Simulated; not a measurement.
**C2H5AlBN (SMILES B[C]1=C[NH][AlH]1) at RPA@PBE0/6-31G(d) (spherical functions)**

Aim: the vertical singlet–triplet gap of C2H5AlBN at RPA@PBE0/6-31G* (spherical functions), from 2 runs. 

The results are computed with an electronic-structure code.

127 further runs of the same task are left out: 127 set aside as unsound or not needed.

## (1) Starting point

The species is C2H5AlBN (10 atoms), meant as a singlet with charge 0. As SMILES, `B[C]1=C[NH][AlH]1`. Geometry: relaxed at PBE0-D4/def2-TZVP.

Bond lengths: B1–C2 1.492 Å, C2–C3 1.391 Å, C3–N4 1.360 Å, C2–Al5 1.916 Å, N4–Al5 1.853 Å, B1–H6 1.207 Å, B1–H7 1.201 Å, C3–H8 1.094 Å, N4–H9 1.004 Å, Al5–H10 1.581 Å. Some angles: B1–C2–C3 124.0°, B1–C2–Al5 153.2°, C3–C2–Al5 82.9°, C2–C3–N4 115.0°, C3–N4–Al5 86.1°, C2–Al5–N4 76.0°, C2–B1–H6 119.4°, C2–B1–H7 122.5°, C2–C3–H8 124.7°, N4–C3–H8 120.3°.

## (2) A single-point energy at RPA@PBE0/6-31G(d) (spherical functions)

Contents of input.yaml:

```yaml
crystal:
  periodic: [false, false, false]
  atoms:
    - {symbol: B, position_ang: [-1.253000, 0.576700, -1.418700]}
    - {symbol: C, position_ang: [-0.143800, 0.242800, -0.478800]}
    - {symbol: C, position_ang: [-0.315000, -0.471300, 0.702300]}
    - {symbol: "N", position_ang: [0.820900, -0.673500, 1.422800]}
    - {symbol: Al, position_ang: [1.688500, 0.264900, 0.080500]}
    - {symbol: H, position_ang: [-2.375700, 0.217000, -1.161700]}
    - {symbol: H, position_ang: [-1.076200, 1.195400, -2.432600]}
    - {symbol: H, position_ang: [-1.273000, -0.859200, 1.061700]}
    - {symbol: H, position_ang: [0.792000, -1.179400, 2.289700]}
    - {symbol: H, position_ang: [3.218400, 0.635500, -0.062200]}
basis:
  gaussian: {orbitals: 6-31G_st_-spherical.json}
hamiltonian: {xc: {name: PBE0}}
correlation: {method: rpa, frozen_orbitals: {Al: 5, B: 1, C: 1, H: 0, "N": 1}}
accuracy: high
```

The basis set 6-31G* is read from a file made from the Basis Set Exchange's data (not shown).

Run with:

```bash
$ dft run input.yaml --threads 1 --pin off --max-ram 3480MiB --events-out events.jsonl --progress --plain --runs-dir runs
```

The log of the run:

```text
Warning: RAYON_NUM_THREADS=1 ignored (pool sized by the plan → 1); use --threads N
Functional definition: PBE0
  name "PBE0"
  parameter a = 0.25
  parameter kappa = 0.804
  parameter beta = 0.06672455060314922
  exchange = (1 - a)*pbe_x(kappa = kappa, mu = beta*pi^2/3) + a*exact_x
  correlation = pbe_c(beta = beta)
2027 factors; integrals over basis functions are off by at most 3.5e-9 eV
mean field evaluation 1: about -10900.9142 eV, gradient 5.5e1 eV
mean field evaluation 2: about -10901.1816 eV, gradient 5.5e1 eV
mean field evaluation 4: about -10908.3401 eV, gradient 8.5e0 eV
mean field evaluation 8: about -10908.5705 eV, gradient 4.9e-1 eV
mean field evaluation 16: about -10908.5837 eV, gradient 4.0e-4 eV
mean field -10908.58367146 eV, -400.8830558224 hartree, gradient 2.3e-8 eV, S^2 0.000000; 0 other end points of the search recorded, 0 dependent functions left out
9 core orbitals not correlated: weight in the atoms' cores, before any rotation towards them, 1.000 or more for the frozen orbitals, at most 0.000 for the correlated occupied ones
reference -10874.30012243 eV, -399.6231586340 hartree; 12, 12 occupied and 63, 63 virtual orbitals, 2027 factors
Total energy: -10895.78206223 eV, -400.4126053606 hartree
```

Run time: 15 s. Hardware: 1 thread of Arm Neoverse V1, shared host; peak memory 0.32 GiB.

## (3) The triplet at the same level

Contents of job.yaml:

```yaml
crystal:
  periodic: [false, false, false]
  atoms:
    - {symbol: B, position_ang: [-1.253000, 0.576700, -1.418700]}
    - {symbol: C, position_ang: [-0.143800, 0.242800, -0.478800]}
    - {symbol: C, position_ang: [-0.315000, -0.471300, 0.702300]}
    - {symbol: "N", position_ang: [0.820900, -0.673500, 1.422800]}
    - {symbol: Al, position_ang: [1.688500, 0.264900, 0.080500]}
    - {symbol: H, position_ang: [-2.375700, 0.217000, -1.161700]}
    - {symbol: H, position_ang: [-1.076200, 1.195400, -2.432600]}
    - {symbol: H, position_ang: [-1.273000, -0.859200, 1.061700]}
    - {symbol: H, position_ang: [0.792000, -1.179400, 2.289700]}
    - {symbol: H, position_ang: [3.218400, 0.635500, -0.062200]}
basis:
  gaussian: {orbitals: 6-31G_st_-spherical.json}
magnetization: {spin_polarized: true, initial_magnetization: 2}
hamiltonian: {xc: pbe0}
correlation: {method: rpa, frozen_orbitals: {Al: 5, B: 1, C: 1, H: 0, "N": 1}}
accuracy: high
```

The basis set 6-31G* is read from a file made from the Basis Set Exchange's data (not shown).

Run with:

```bash
$ dft run job.yaml --threads 1 --pin off --max-ram 3480MiB --events-out events.jsonl --progress --plain --runs-dir runs
```

The log of the run, cut to the lines that bear on the results:

```text
Warning: RAYON_NUM_THREADS=1 ignored (pool sized by the plan → 1); use --threads N
Functional definition: PBE0
  name "PBE0"
[...]
2027 factors; integrals over basis functions are off by at most 3.5e-9 eV
[...]
mean field -10905.88734779 eV, -400.7839677553 hartree, gradient 9.8e-8 eV, S^2 2.005806; 5 other end points of the search recorded, 0 dependent functions left out
9 core orbitals not correlated: weight in the atoms' cores, before any rotation towards them, 1.000 or more for the frozen orbitals, at most 0.000 for the correlated occupied ones
reference -10871.78452117 eV, -399.5307119929 hartree; 13, 11 occupied and 62, 64 virtual orbitals, 2027 factors
Total energy: -10892.96931788 eV, -400.3092389124 hartree
```

Wall time 27 s (1 thread of Arm Neoverse V1, shared host); peak memory 0.51 GiB.

## (4) Results

Level: RPA@PBE0/6-31G* (spherical functions), 9 core orbitals frozen.

| quantity | value |
| --- | --- |
| singlet: total energy | -400.41261 Eh |
| singlet: RPA correlation energy (valence) | -789.4 mEh |
| triplet: total energy | -400.30924 Eh |
| triplet: RPA correlation energy (valence) | -778.5 mEh |
| triplet: ⟨S²⟩ of the reference determinant | 2.006 |
| vertical energy of the triplet above the singlet | 2.813 eV |

In words: At this shape the triplet lies 2.81 eV (65 kcal/mol) above the singlet.
